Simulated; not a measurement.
# MgTeWO2: a trial structure relaxed, part 3 of 4

Aim: relax a trial structure of MgTeWO2 and see where it ends.

DFT PBE, scalar-relativistic, plane waves, PAW.

**4. Relaxation on the finer mesh**

The end of the coarse run is made exact in the group found at a tolerance of 0.06 Å and reduced to its primitive cell.

Input file input.yaml:

```yaml
crystal:
  lattice:
    - [3.9098094422, 0.0, 0.0]
    - [0.0, 3.9098094422, 0.0]
    - [0.0, 0.0, 6.0333381335]
  atoms:
    - { symbol: Mg, position: [0.5, 0.5, 0.5] }
    - { symbol: Te, position: [0.0, 0.0, 0.5] }
    - { symbol: W, position: [0.0, 0.0, 0.0] }
    - { symbol: O, position: [0.5, 0.0, 0.0] }
    - { symbol: O, position: [0.0, 0.5, 0.0] }
basis:
  ecutwfc: 420
kpoints:
  mp_grid: { grid: [10, 10, 6] }
hamiltonian:
  xc: pbe
scf:
  occupations: { method: gaussian, width: 0.1 }
output:
  forces: true
  stress: true
  eigenvalues: true
relax:
  adjacent_minimum: "off"
  f_tol: 0.01
  max_steps: 80
  cell: { stress_tol: 0.05 }
```

The run is started by

```
$ dft run input.yaml --threads 1 --pin off --max-ram 2048MiB --backend cpu --events-out ev --progress --plain --runs-dir out
```

Log:

```text
Warning: RAYON_NUM_THREADS=1 ignored (pool sized by the plan → 1); use --threads N
Engine: dft, x86_64-unknown-linux-gnu
Pseudopotentials: kind: paw
Pseudopotential: Mg, paw, valence charge 10, recommended cutoff 420 eV (normal), Mg.paw
Pseudopotential: Te, paw, valence charge 16, recommended cutoff 420 eV (normal), Te.paw
Pseudopotential: W, paw, valence charge 14, recommended cutoff 420 eV (normal), W.paw
Pseudopotential: O, paw, valence charge 6, recommended cutoff 420 eV (normal), O.paw
Functional definition: PBE
  parameter kappa = 0.804
  parameter beta = 0.06672455060314922
  exchange = pbe_x(kappa = kappa, mu = beta*pi^2/3)
  correlation = pbe_c(beta = beta)
Crystal: 5 atoms, lattice volume = 92.229 Å³
Basis set: ecut = 420 eV, 1805 PW (Γ), exchange–correlation on 54×54×90 points (8 copies of the dense FFT grid, shifted against one another)
Bands: 32, of which v1, the nominal top of the filled ones, is band 26 counted from 1 (25 counted from 0)
Symmetry: 16 space group operations
Space group: P4/mmm (ITA 123), of the structure as read, at distance tolerance 4.5e-5 Å
k-points: 84 of 600
Non-local potential: Mg, projectors of the file, l = 0: 3, l = 1: 2, l = 2: 1
Non-local potential: Te, projectors of the file, l = 0: 2, l = 1: 2, l = 2: 2, l = 3: 2
Non-local potential: W, projectors of the file, l = 0: 3, l = 1: 2, l = 2: 2, l = 3: 1
Non-local potential: O, projectors of the file, l = 0: 2, l = 1: 2, l = 2: 1
PAW form: soft (Blöchl's): semilocal exchange-correlation on the pseudo side does not see the compensation charge
PAW one-centre angular grid: Mg, 110 points (default); XC on 64 Gauss nodes
PAW one-centre angular grid: Te, 590 points (default); XC on 64 Gauss nodes
PAW one-centre angular grid: W, 590 points (default); XC on 64 Gauss nodes
PAW one-centre angular grid: O, 110 points (default); XC on 64 Gauss nodes
Initial density: superposition of atomic densities (neutral atoms: chi_scale 0, normalization atom), corrected by the library's trained network
Initial wavefunctions: pseudopotential atomic-orbital guess
Functional: x = pbe(κ = 0.804, μ = 0.2195149727645171), c = pbe(β = 0.06672455060314922)
SCF iter   1: F=—  HF=-20424.079596 eV  |F-HF|=—  |Δ(HF+E_count)|=         —  Δρ=5.48e-3  dr2=2.04e-2  ethr=1.77e-3  ⟨swp⟩=6.3  Hψ=12571  notcnv=0
preconditioner: auto → LDOS  [metal: Δε(μ)=0.016 eV  Ē_g=9.711 eV  σ=0.100 eV  W_gap=0.09  n_scr=20 (ndim 8)  ℏωp=19.7 eV  f_vac=0.047  D(μ)=2.41/eV (n_scr^D=16)  β→1.0]
SCF iter   2: F=—  HF=-20424.080972 eV  |F-HF|=—  |Δ(HF+E_count)|=   1.38e-3  Δρ=4.61e-3  dr2=1.60e-2  ethr=3.93e-5  ⟨swp⟩=2.0  Hψ=4755  notcnv=0  defer=2
SCF iter   3: F=—  HF=-20424.077640 eV  |F-HF|=—  |Δ(HF+E_count)|=   3.33e-3  Δρ=1.04e-3  dr2=7.98e-4  ethr=3.08e-5  ⟨swp⟩=2.0  Hψ=3606  notcnv=0  defer=2
SCF iter   4: F=—  HF=-20424.077554 eV  |F-HF|=—  |Δ(HF+E_count)|=   8.55e-5  Δρ=1.53e-4  dr2=1.93e-5  ethr=1.53e-6  ⟨swp⟩=2.0  Hψ=3600  notcnv=0  defer=2
SCF iter   5: F=—  HF=-20424.076729 eV  |F-HF|=—  |Δ(HF+E_count)|=   8.26e-4  Δρ=4.10e-5  dr2=1.63e-6  ethr=3.72e-8  ⟨swp⟩=2.0  Hψ=4606  notcnv=0  defer=2
SCF iter   6: F=-20424.076729 eV  HF=-20424.076729 eV  |F-HF|=1.98e-9  |Δ(HF+E_count)|=   8.24e-7  Δρ=7.30e-6  dr2=5.17e-8  ethr=1.92e-10  ⟨swp⟩=7.7  Hψ=13427  notcnv=0
SCF 1 converged in 6 iterations: F = -20424.076729 eV  dr2 = 5.17e-8
relax step   1: F+E_penalty+E_count = -20424.07672938 eV  Δ(F+E_penalty+E_count) = +0.000e0 eV  max|allowed force component| = 2.978e-28 eV/Å  Δτ_max = 0.0000 Å  P = -0.260 GPa  Ω = 92.229 Å³  (6 SCF iters, dr2 threshold 1.00e-7 eV, accepted)
Crystal: 5 atoms, lattice volume = 90.399 Å³
Basis set: ecut = 420 eV, 1771 PW (Γ), exchange–correlation on 54×54×90 points (8 copies of the dense FFT grid, shifted against one another)
Initial density: handed on by an earlier stage of this run
Initial wavefunctions: those handed on with the density
iter 1 solved again at ethr=2.12e-6 eV; its pass at ethr=3.10e-3 eV (dr2=1.10e-3 eV) is discarded
SCF iter   1: F=—  HF=-20424.081259 eV  |F-HF|=—  |Δ(HF+E_count)|=         —  Δρ=1.13e-3  dr2=1.11e-3  ethr=2.12e-6  ⟨swp⟩=2.4  Hψ=16757  notcnv=0
preconditioner: auto → LDOS  [metal: Δε(μ)=0.006 eV  Ē_g=9.806 eV  σ=0.100 eV  W_gap=0.03  n_scr=20 (ndim 8)  ℏωp=19.9 eV  f_vac=0.043  D(μ)=2.24/eV (n_scr^D=14)  β→1.0]
SCF iter   2: F=—  HF=-20424.081286 eV  |F-HF|=—  |Δ(HF+E_count)|=   2.66e-5  Δρ=4.35e-4  dr2=1.31e-4  ethr=2.12e-6  ⟨swp⟩=2.0  Hψ=4824  notcnv=0
SCF iter   3: F=—  HF=-20424.080458 eV  |F-HF|=—  |Δ(HF+E_count)|=   8.28e-4  Δρ=3.15e-4  dr2=6.93e-5  ethr=2.52e-7  ⟨swp⟩=2.0  Hψ=4835  notcnv=0
SCF iter   4: F=—  HF=-20424.080447 eV  |F-HF|=—  |Δ(HF+E_count)|=   1.10e-5  Δρ=7.94e-5  dr2=4.18e-6  ethr=1.33e-7  ⟨swp⟩=2.0  Hψ=3493  notcnv=0
SCF iter   5: F=-20424.080445 eV  HF=-20424.080445 eV  |F-HF|=3.47e-7  |Δ(HF+E_count)|=   1.51e-6  Δρ=2.41e-5  dr2=4.83e-7  ethr=9.62e-10  ⟨swp⟩=4.7  Hψ=12507  notcnv=0
SCF 2 converged in 5 iterations: F = -20424.080445 eV  dr2 = 4.83e-7
relax step   2: F+E_penalty+E_count = -20424.08044490 eV  Δ(F+E_penalty+E_count) = -3.716e-3 eV  max|allowed force component| = 1.720e-29 eV/Å  Δτ_max = 0.0000 Å  P = +0.746 GPa  Ω = 90.399 Å³  energy of the carried Pulay correction = +3.087e-3 eV  (5 SCF iters, dr2 threshold 5.00e-7 eV, accepted)
Crystal: 5 atoms, lattice volume = 91.430 Å³
Basis set: ecut = 420 eV, 1795 PW (Γ), exchange–correlation on 54×54×90 points (8 copies of the dense FFT grid, shifted against one another)
iter 1 solved again at ethr=8.69e-7 eV; its pass at ethr=3.10e-3 eV (dr2=4.52e-4 eV) is discarded
SCF iter   1: F=—  HF=-20424.082328 eV  |F-HF|=—  |Δ(HF+E_count)|=         —  Δρ=5.67e-4  dr2=4.83e-4  ethr=8.69e-7  ⟨swp⟩=2.7  Hψ=15885  notcnv=0
preconditioner: auto → LDOS  [metal: Δε(μ)=0.024 eV  Ē_g=9.777 eV  σ=0.100 eV  W_gap=0.14  n_scr=20 (ndim 8)  ℏωp=19.8 eV  f_vac=0.049  D(μ)=2.27/eV (n_scr^D=16)  β→1.0]
SCF iter   2: F=—  HF=-20424.081433 eV  |F-HF|=—  |Δ(HF+E_count)|=   8.95e-4  Δρ=1.77e-4  dr2=1.94e-5  ethr=8.69e-7  ⟨swp⟩=2.0  Hψ=4655  notcnv=0
SCF iter   3: F=—  HF=-20424.081437 eV  |F-HF|=—  |Δ(HF+E_count)|=   4.14e-6  Δρ=6.83e-5  dr2=3.49e-6  ethr=3.72e-8  ⟨swp⟩=2.0  Hψ=4890  notcnv=0
SCF iter   4: F=-20424.081435 eV  HF=-20424.081435 eV  |F-HF|=1.20e-7  |Δ(HF+E_count)|=   1.42e-6  Δρ=1.78e-5  dr2=2.45e-7  ethr=9.62e-10  ⟨swp⟩=4.9  Hψ=13039  notcnv=0
SCF 3 converged in 4 iterations: F = -20424.081435 eV  dr2 = 2.45e-7
relax step   3: F+E_penalty+E_count = -20424.08143536 eV  Δ(F+E_penalty+E_count) = -9.905e-4 eV  max|allowed force component| = 1.507e-29 eV/Å  Δτ_max = 0.0000 Å  P = -0.045 GPa  Ω = 91.430 Å³  energy of the carried Pulay correction = +1.333e-3 eV  (4 SCF iters, dr2 threshold 5.00e-7 eV, accepted)
Crystal: 5 atoms, lattice volume = 91.357 Å³
iter 1 solved again at ethr=6.14e-9 eV; its pass at ethr=3.10e-3 eV (dr2=3.19e-6 eV) is discarded
SCF iter   1: F=—  HF=-20424.082405 eV  |F-HF|=—  |Δ(HF+E_count)|=         —  Δρ=4.78e-5  dr2=2.16e-6  ethr=6.14e-9  ⟨swp⟩=3.0  Hψ=15194  notcnv=0
preconditioner: auto → LDOS  [metal: Δε(μ)=0.012 eV  Ē_g=9.774 eV  σ=0.100 eV  W_gap=0.07  n_scr=20 (ndim 8)  ℏωp=19.8 eV  f_vac=0.048  D(μ)=2.29/eV (n_scr^D=16)  β→1.0]
SCF iter   2: F=—  HF=-20424.081577 eV  |F-HF|=—  |Δ(HF+E_count)|=   8.27e-4  Δρ=2.18e-5  dr2=1.72e-7  ethr=4.16e-9  ⟨swp⟩=2.1  Hψ=4899  notcnv=0
SCF iter   3: F=—  HF=-20424.081577 eV  |F-HF|=—  |Δ(HF+E_count)|=   1.04e-8  Δρ=8.36e-6  dr2=4.82e-8  ethr=3.18e-11  ⟨swp⟩=6.9  Hψ=12612  notcnv=0
SCF iter   4: F=-20424.081577 eV  HF=-20424.081577 eV  |F-HF|=7.38e-9  |Δ(HF+E_count)|=   4.86e-9  Δρ=3.51e-6  dr2=8.81e-9  ethr=3.18e-11  ⟨swp⟩=5.1  Hψ=9674  notcnv=0
SCF 4 converged in 4 iterations: F = -20424.081577 eV  dr2 = 8.81e-9
relax step   4: F+E_penalty+E_count = -20424.08157707 eV  Δ(F+E_penalty+E_count) = -1.417e-4 eV  max|allowed force component| = 2.465e-30 eV/Å  Δτ_max = 0.0000 Å  P = +0.001 GPa  Ω = 91.357 Å³  energy of the carried Pulay correction = +1.456e-3 eV  (4 SCF iters, dr2 threshold 1.65e-8 eV, accepted)
Basis set: ecut = 420 eV, 1795 PW (Γ), exchange–correlation on 54×54×80 points (8 copies of the dense FFT grid, shifted against one another)
Initial wavefunctions: pseudopotential atomic-orbital guess (no wavefunctions were taken with the density)
iter 1 solved again at ethr=1.59e-8 eV; its pass at ethr=3.10e-3 eV (dr2=8.29e-6 eV) is discarded
SCF iter   1: F=—  HF=-20424.081086 eV  |F-HF|=—  |Δ(HF+E_count)|=         —  Δρ=6.10e-5  dr2=4.39e-7  ethr=1.59e-8  ⟨swp⟩=4.0  Hψ=21123  notcnv=0
preconditioner: auto → LDOS  [metal: Δε(μ)=0.013 eV  Ē_g=9.775 eV  σ=0.100 eV  W_gap=0.07  n_scr=20 (ndim 8)  ℏωp=19.8 eV  f_vac=0.048  D(μ)=2.29/eV (n_scr^D=16)  β→1.0]
SCF iter   2: F=—  HF=-20424.080255 eV  |F-HF|=—  |Δ(HF+E_count)|=   8.31e-4  Δρ=1.63e-5  dr2=5.86e-8  ethr=8.45e-10  ⟨swp⟩=3.0  Hψ=5098  notcnv=0
SCF iter   3: F=—  HF=-20424.080255 eV  |F-HF|=—  |Δ(HF+E_count)|=   2.92e-8  Δρ=5.57e-6  dr2=1.84e-8  ethr=1.13e-10  ⟨swp⟩=2.3  Hψ=4469  notcnv=0
SCF iter   4: F=—  HF=-20424.080255 eV  |F-HF|=—  |Δ(HF+E_count)|=  1.64e-10  Δρ=2.85e-6  dr2=5.10e-9  ethr=3.54e-11  ⟨swp⟩=2.0  Hψ=3710  notcnv=0
SCF iter   5: F=—  HF=-20424.080255 eV  |F-HF|=—  |Δ(HF+E_count)|=  7.86e-10  Δρ=1.11e-6  dr2=8.42e-10  ethr=9.81e-12  ⟨swp⟩=2.0  Hψ=3258  notcnv=0
SCF iter   6: F=—  HF=-20424.080255 eV  |F-HF|=—  |Δ(HF+E_count)|=  1.82e-10  Δρ=2.84e-7  dr2=5.78e-11  ethr=1.62e-12  ⟨swp⟩=2.0  Hψ=3813  notcnv=0
SCF iter   7: F=-20424.080255 eV  HF=-20424.080255 eV  |F-HF|=3.64e-12  |Δ(HF+E_count)|=  1.82e-11  Δρ=3.42e-8  dr2=7.64e-13  ethr=1.00e-12  ⟨swp⟩=5.4  Hψ=10105  notcnv=0
SCF 5 converged in 7 iterations: F = -20424.080255 eV  dr2 = 7.64e-13
relax step   5: F+E_penalty+E_count = -20424.08025500 eV  Δ(F+E_penalty+E_count) = +1.322e-3 eV  max|allowed force component| = 1.026e-30 eV/Å  Δτ_max = 0.0000 Å  P = -0.024 GPa  Ω = 91.357 Å³  stress off target by 5.66e-2 GPa  SCF on the basis re-selected at this cell (its energy is not comparable with the rows above)  (7 SCF iters)
basis re-selected at this cell: Δ(F+E_penalty+E_count) = +1.322e-3 eV, ΔP = -0.025 GPa vs the last step (what re-selecting the basis moved, of the pressure what is left beyond the Pulay correction that the steps carried, after the strain that the cell walked since its last selection, with what the two solves' SCF thresholds leave and, on support functions, any second-order correction that the steps lacked; it is no measure of the basis error at this ecutwfc). The dense FFT grid was sized anew with the basis: this SCF ran on 27×27×40 points, the steps before it on 27×27×45, so part of this shift can come from that change (see relax.cell in the input reference). This SCF's stress stands 5.66e-2 GPa from its target on what of the cell is left free (relax.cell.stress_tol is 5.00e-2 GPa) and its largest allowed force component is 1.03e-30 eV/Å (relax.f_tol is 1.00e-2 eV/Å): not within both, so this SCF does not close the relaxation
Crystal: 5 atoms, lattice volume = 91.309 Å³
Basis set: ecut = 420 eV, 1787 PW (Γ), exchange–correlation on 54×54×80 points (8 copies of the dense FFT grid, shifted against one another)
iter 1 solved again at ethr=2.62e-9 eV; its pass at ethr=3.10e-3 eV (dr2=1.36e-6 eV) is discarded
SCF iter   1: F=—  HF=-20424.081177 eV  |F-HF|=—  |Δ(HF+E_count)|=         —  Δρ=3.41e-5  dr2=6.88e-7  ethr=2.62e-9  ⟨swp⟩=3.0  Hψ=15214  notcnv=0
preconditioner: auto → LDOS  [metal: Δε(μ)=0.011 eV  Ē_g=9.776 eV  σ=0.100 eV  W_gap=0.06  n_scr=20 (ndim 8)  ℏωp=19.8 eV  f_vac=0.048  D(μ)=2.28/eV (n_scr^D=16)  β→1.0]
SCF iter   2: F=—  HF=-20424.080345 eV  |F-HF|=—  |Δ(HF+E_count)|=   8.32e-4  Δρ=1.83e-5  dr2=1.34e-7  ethr=1.32e-9  ⟨swp⟩=2.9  Hψ=5146  notcnv=0
SCF iter   3: F=—  HF=-20424.080345 eV  |F-HF|=—  |Δ(HF+E_count)|=   3.16e-8  Δρ=7.34e-6  dr2=3.11e-8  ethr=2.58e-10  ⟨swp⟩=2.0  Hψ=4863  notcnv=0
SCF iter   4: F=-20424.080345 eV  HF=-20424.080345 eV  |F-HF|=5.10e-9  |Δ(HF+E_count)|=   1.81e-9  Δρ=3.05e-6  dr2=6.63e-9  ethr=1.54e-11  ⟨swp⟩=5.2  Hψ=10162  notcnv=0
SCF 6 converged in 4 iterations: F = -20424.080345 eV  dr2 = 6.63e-9
relax step   6: F+E_penalty+E_count = -20424.08034471 eV  Δ(F+E_penalty+E_count) = -8.972e-5 eV  max|allowed force component| = 5.767e-29 eV/Å  Δτ_max = 0.0000 Å  P = -0.001 GPa  Ω = 91.309 Å³  energy of the carried Pulay correction = +8.037e-5 eV  (4 SCF iters, dr2 threshold 8.00e-9 eV, accepted)
iter 1 solved again at ethr=1.55e-8 eV; its pass at ethr=3.10e-3 eV (dr2=8.06e-6 eV) is discarded
SCF iter   1: F=—  HF=-20424.081095 eV  |F-HF|=—  |Δ(HF+E_count)|=         —  Δρ=1.60e-5  dr2=7.21e-8  ethr=1.55e-8  ⟨swp⟩=4.0  Hψ=21140  notcnv=0
SCF iter   2: F=—  HF=-20424.080262 eV  |F-HF|=—  |Δ(HF+E_count)|=   8.33e-4  Δρ=2.11e-5  dr2=2.39e-7  ethr=1.39e-10  ⟨swp⟩=3.5  Hψ=6545  notcnv=0
SCF iter   3: F=—  HF=-20424.080262 eV  |F-HF|=—  |Δ(HF+E_count)|=   1.87e-8  Δρ=9.53e-6  dr2=2.17e-8  ethr=1.39e-10  ⟨swp⟩=2.0  Hψ=3700  notcnv=0
SCF iter   4: F=—  HF=-20424.080262 eV  |F-HF|=—  |Δ(HF+E_count)|=   9.35e-9  Δρ=6.71e-6  dr2=1.70e-8  ethr=4.17e-11  ⟨swp⟩=1.0  Hψ=2688  notcnv=0
SCF iter   5: F=—  HF=-20424.080262 eV  |F-HF|=—  |Δ(HF+E_count)|=   2.08e-9  Δρ=4.71e-6  dr2=8.79e-9  ethr=3.27e-11  ⟨swp⟩=2.0  Hψ=4448  notcnv=0
SCF iter   6: F=—  HF=-20424.080262 eV  |F-HF|=—  |Δ(HF+E_count)|=   1.19e-9  Δρ=1.55e-6  dr2=9.83e-10  ethr=1.69e-11  ⟨swp⟩=2.0  Hψ=2933  notcnv=0
SCF iter   7: F=-20424.080262 eV  HF=-20424.080262 eV  |F-HF|=7.28e-12  |Δ(HF+E_count)|=  1.27e-10  Δρ=3.38e-7  dr2=4.29e-11  ethr=1.00e-12  ⟨swp⟩=4.4  Hψ=11448  notcnv=0
SCF 7 converged in 7 iterations: F = -20424.080262 eV  dr2 = 4.29e-11
relax step   7: F+E_penalty+E_count = -20424.08026181 eV  Δ(F+E_penalty+E_count) = +8.290e-5 eV  max|allowed force component| = 5.191e-29 eV/Å  Δτ_max = 0.0000 Å  P = -0.002 GPa  Ω = 91.309 Å³  stress off target by 4.13e-3 GPa  SCF on the basis re-selected at this cell (its energy is not comparable with the rows above)  (7 SCF iters)
basis re-selected at this cell: Δ(F+E_penalty+E_count) = +8.290e-5 eV, ΔP = -0.001 GPa vs the last step (what re-selecting the basis moved, of the pressure what is left beyond the Pulay correction that the steps carried, after the strain that the cell walked since its last selection, with what the two solves' SCF thresholds leave and, on support functions, any second-order correction that the steps lacked; it is no measure of the basis error at this ecutwfc). This SCF's stress stands 4.13e-3 GPa from its target on what of the cell is left free (relax.cell.stress_tol is 5.00e-2 GPa) and its largest allowed force component is 5.19e-29 eV/Å (relax.f_tol is 1.00e-2 eV/Å): within both
SCF converged after 7 iterations
Free energy (F): -20424.080262 eV
Harris-Foulkes:  -20424.080262 eV  (|F-HF|=7.28e-12)
Internal energy: -20424.068850 eV  (E = F + TS)
E sigma→0 (E₀):  -20424.074556 eV
Entropy (-TS):   -0.011412 eV (-2.282 meV/atom)
Fermi energy:    10.353851 eV
--- Per-component energies (eV) ---
  E_band       = -840.636450
  E_kinetic    = 1052.192770
  E_local      = -4631.166337  (includes V_loc(G=0)·N_el)
  E_nonlocal   = -117.401732
  E_hartree    = 2013.268989
  E_xc         = -565.311110
  E_vxc        = -565.359602  (∫ρ·V_xc dr)
  E_paw        = -13833.799828  (= ΣΔE_a)
  E_vpaw       = -605.444010  (= ΣTr[D̂ρ^β])
  E_aug_tail   = 0.004524  (compensation charges beyond the density's cutoff)
  E_ewald      = -4341.856127
  E_smearing   = -0.011412  (= −TS)
  E_closure    = -0.000000  (closes the sum)
  Σ components = -20424.080262   (vs F -20424.080262, Δ=0.00e0)
--- Forces (eV/Å), atoms counted from 1 ---
  atom   1  Mg     0.00000000     0.00000000     0.00000000
  atom   2  Te     0.00000000    -0.00000000     0.00000000
  atom   3  W      0.00000000    -0.00000000     0.00000000
  atom   4  O      0.00000000     0.00000000     0.00000000
  atom   5  O      0.00000000     0.00000000     0.00000000
  max |Σ_I F_I| component: 1.25e-28 eV/Å
--- Stress (GPa, compression-positive) ---
       -0.001515       0.000000       0.000000
        0.000000      -0.001515       0.000000
        0.000000       0.000000      -0.004135
  P = ⅓ Tr σ = -0.0024 GPa (-0.024 kbar)
--- Band table (eV; the first three rows and the last of 84) ---
  k-point 0: bands = ["-67.1230", "-64.9994", "-33.9323", "-33.8536", "-33.8536", "-29.3479", "-29.3479", "-29.0611", "-27.3148", "-27.2856", "-27.2856", "-27.2512", "-27.2381", "-9.7712", "-9.2159", "-2.7581", "4.1903", "5.3942", "5.3942", "6.5112", "7.0137", "7.0137", "7.8623", "7.8623", "7.8760", "9.1732", "9.3354", "9.3354", "9.7031", "10.9444", "12.9604", "14.0587"]
  k-point 1: bands = ["-67.1230", "-64.9994", "-33.9323", "-33.8536", "-33.8536", "-29.3480", "-29.3480", "-29.0627", "-27.3129", "-27.2855", "-27.2855", "-27.2512", "-27.2381", "-9.7701", "-9.2158", "-2.7441", "4.2485", "5.4060", "5.4060", "6.5023", "6.9849", "7.0140", "7.0140", "7.6999", "7.6999", "9.5674", "9.5674", "9.7037", "10.0983", "11.2631", "13.0256", "14.0568"]
  k-point 2: bands = ["-67.1230", "-64.9994", "-33.9323", "-33.8536", "-33.8536", "-29.3480", "-29.3480", "-29.0658", "-27.3091", "-27.2854", "-27.2854", "-27.2512", "-27.2381", "-9.7678", "-9.2158", "-2.7155", "4.4289", "5.4308", "5.4308", "5.9720", "6.4852", "7.0159", "7.0159", "7.4511", "7.4511", "9.7051", "9.9656", "9.9656", "10.8935", "12.1562", "13.1627", "14.0518"]
  k-point 83: bands = ["-67.1229", "-64.9990", "-33.9321", "-33.8550", "-33.8550", "-29.4083", "-29.4083", "-29.0611", "-27.3039", "-27.2866", "-27.2866", "-27.2542", "-27.2291", "-8.2895", "-8.2895", "-1.3632", "1.9342", "1.9539", "3.2020", "3.8555", "3.8555", "5.5175", "6.0879", "6.0879", "7.9417", "9.1364", "12.5292", "12.5292", "13.5589", "13.5589", "13.8313", "14.3385"]
--- Relaxed structure (5 steps of the walk, 5 accepted, 2 SCFs on fresh bases) ---
  F+E_penalty+E_count = -20424.08026181 eV   max|allowed force component| = 5.191e-29 eV/Å   (the final SCF, on the basis selected at the relaxed cell)
  cell:  # Å, volume = 91.3092 Å³
    - [3.9136115954684834, 3.645758154037227e-35, 0.0]
    - [3.645758154037227e-35, 3.9136115954684834, 0.0]
    - [0.0, 0.0, 5.961550931532933]
  atoms:
    - { symbol: Mg, position: [0.49999999999999994, 0.49999999999999994, 0.4999999999999999] }
    - { symbol: Te, position: [-2.9227039967409956e-35, 5.696765351011025e-36, 0.4999999999999999] }
    - { symbol: W, position: [-3.1169255724615527e-35, -1.6151057349393722e-36, 0.0] }
    - { symbol: O, position: [0.49999999999999994, -1.3929835984961094e-35, 0.0] }
    - { symbol: O, position: [-3.1205334035894883e-35, 0.49999999999999994, 0.0] }
```

It took 1.9 min on 1 thread of AMD EPYC 7R43 (Zen 3), shared host; peak memory 0.59 GiB.

The steps of the relaxation:

```
step  energy from step 1 (eV/cell)  largest force component (eV/Å)  pressure (GPa)  volume (Å³)
   1                        0.0000                          0.0000           -0.26        92.23
   2                       -0.0037                          0.0000            0.75        90.40
   3                       -0.0047                          0.0000           -0.05        91.43
   4                       -0.0048                          0.0000            0.00        91.36
   5                       -0.0035                          0.0000           -0.02        91.36
   6                       -0.0036                          0.0000            0.00        91.31
   7                       -0.0035                          0.0000            0.00        91.31
```

Step 1 is the start. Steps 5, 7 each repeat the geometry before them on a plane-wave basis chosen anew, so the energy can jump there without any move.

|  | before | after | change |
| --- | --- | --- | --- |
| a (Å) | 3.910 | 3.914 | +0.1 % |
| b (Å) | 3.910 | 3.914 | +0.1 % |
| c (Å) | 6.033 | 5.962 | -1.2 % |
| volume (Å³/atom) | 18.45 | 18.26 | -1.0 % |
| shortest distance (Å) | 1.955 | 1.957 | +0.1 % |
| space group (0.01 Å) | P4/mmm | P4/mmm | same |

Forces and stress were held to the start's 16 operations: a distortion of lower symmetry was not tested.

(Continued in part 4 of 4.)
